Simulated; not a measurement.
**Mn3Al: tests of the settings**

The task, for Mn3Al: sweep the functional.

Method: DFT PBEsol, scalar-relativistic, plane waves, PAW for the base; runs at other levels say so in their headings and inputs.

1 further run of the same task is left out (set aside as unsound or not needed). Runs told in other sessions of the task aren't counted.

## Step 1: Starting point

Symmetry: Fm-3m, No. 225, cubic system. The conventional cell has a = 5.716 Å, b = 5.716 Å, c = 5.716 Å, α = 90.00°, β = 90.00°, γ = 90.00°. Mn (site symmetry -43m) is surrounded by 4 Al at 2.48 Å and 4 Mn at 2.48 Å. Around Mn (site symmetry m-3m) lie 8 Mn at 2.48 Å. Al (site symmetry m-3m) is surrounded by 8 Mn at 2.48 Å.

Coordinates:

```
Mn Al
1.0
     0.00000    2.85803    2.85803
     2.85803    0.00000    2.85803
     2.85803    2.85803    0.00000
Mn Al
3 1
Direct
  0.75000 0.75000 0.75000
  0.25000 0.25000 0.25000
  0.00000 0.00000 0.00000
  0.50000 0.50000 0.50000
```

The structure comes from the Materials Project (structure only); it is used as listed.

## Step 2: The base input

Contents of input.yaml:

```yaml
crystal:
  lattice:
    - [0.0, 2.858028, 2.858028]
    - [2.858028, 0.0, 2.858028]
    - [2.858028, 2.858028, 0.0]
  atoms:
    - { symbol: Mn, position: [0.75, 0.75, 0.75], spin: 1.05 }
    - { symbol: Mn, position: [0.25, 0.25, 0.25], spin: 1.05 }
    - { symbol: Mn, position: [0.0, 0.0, 0.0], spin: 0.97 }
    - { symbol: Al, position: [0.5, 0.5, 0.5] }
basis:
  ecutwfc: 420
kpoints:
  mp_grid: { grid: [12, 12, 12] }
hamiltonian:
  xc: pbesol
scf:
  occupations: { method: gaussian, width: 0.1 }
output:
  forces: true
  stress: true
  eigenvalues: true
  populations: true
magnetization:
  spin_polarized: true
```

Its results, from an earlier run: -3032.8070 eV/atom at zero smearing, pressure -2.70 GPa, largest force 0.000 eV/Å, no gap on the mesh, site moments Mn -1.14 (×2), Mn +2.31 μB, in 23 SCF cycles and 82 s.

## Step 3: Functional set to LDA

Contents of input.yaml:

```yaml
crystal:
  lattice:
    - [0.0, 2.858028, 2.858028]
    - [2.858028, 0.0, 2.858028]
    - [2.858028, 2.858028, 0.0]
  atoms:
    - { symbol: Mn, position: [0.75, 0.75, 0.75], spin: -1.26 }
    - { symbol: Mn, position: [0.25, 0.25, 0.25], spin: -1.26 }
    - { symbol: Mn, position: [0.0, 0.0, 0.0], spin: 2.54 }
    - { symbol: Al, position: [0.5, 0.5, 0.5] }
basis:
  ecutwfc: 420
kpoints:
  mp_grid: { grid: [12, 12, 12] }
hamiltonian:
  xc: lda
scf:
  occupations: { method: gaussian, width: 0.1 }
output:
  forces: true
  stress: true
  eigenvalues: true
  populations: true
magnetization:
  spin_polarized: true
```

Launch:

```console
$ dft run input.yaml --threads 1 --pin off --max-ram 2560MiB --backend cpu --events-out ev --progress --plain --runs-dir out
```

## Step 4: Functional set to PBE

input.yaml: that of step 3 with these lines changed.

```diff
@@ -15,3 +15,3 @@
 hamiltonian:
-  xc: lda
+  xc: pbe
 scf:
@@ -23,2 +23,6 @@
   populations: true
+  write_density: true
+  write_potential: true
+  elf: true
+  volumetric_format: npy
 magnetization:
```

## Step 5: Functional: r2SCAN

input.yaml: that of step 4 with these lines changed.

```diff
@@ -11,3 +11,3 @@
 basis:
-  ecutwfc: 420
+  ecutwfc: 500
 kpoints:
@@ -15,3 +15,3 @@
 hamiltonian:
-  xc: pbe
+  xc: r2scan
 scf:
@@ -23,6 +23,2 @@
   populations: true
-  write_density: true
-  write_potential: true
-  elf: true
-  volumetric_format: npy
 magnetization:
```

(Steps that only read results are left out.)

**Question.** What does this series show? Wanted: gap on the mesh.

The runs gave:

| quantity | value |
| --- | --- |
| gap on the mesh (eV) by functional | PBEsol: metal; LDA: metal; PBE: metal; r2SCAN: metal |

**Reading.** No run finds a gap on its mesh. At this one cell the pressure rises in the order LDA, PBEsol, PBE, r2SCAN: the lower it is, the smaller the cell that the functional prefers. The largest site moment goes from 1.95 μB (LDA) to 3.32 μB (r2SCAN). The magnetic state reached may not be the lowest one.

Wall time of the runs with 4 atoms in the input, where recorded: LDA single point, 19 s; r2SCAN single point, 51 s; PBE single point, 57 s; PBEsol single point, 79 s. They ran on one thread of Arm Neoverse V2 or Intel Xeon 6975P-C (Granite Rapids). Each time covers all that its run computed. The hosts were shared with other jobs. The program was a development build.
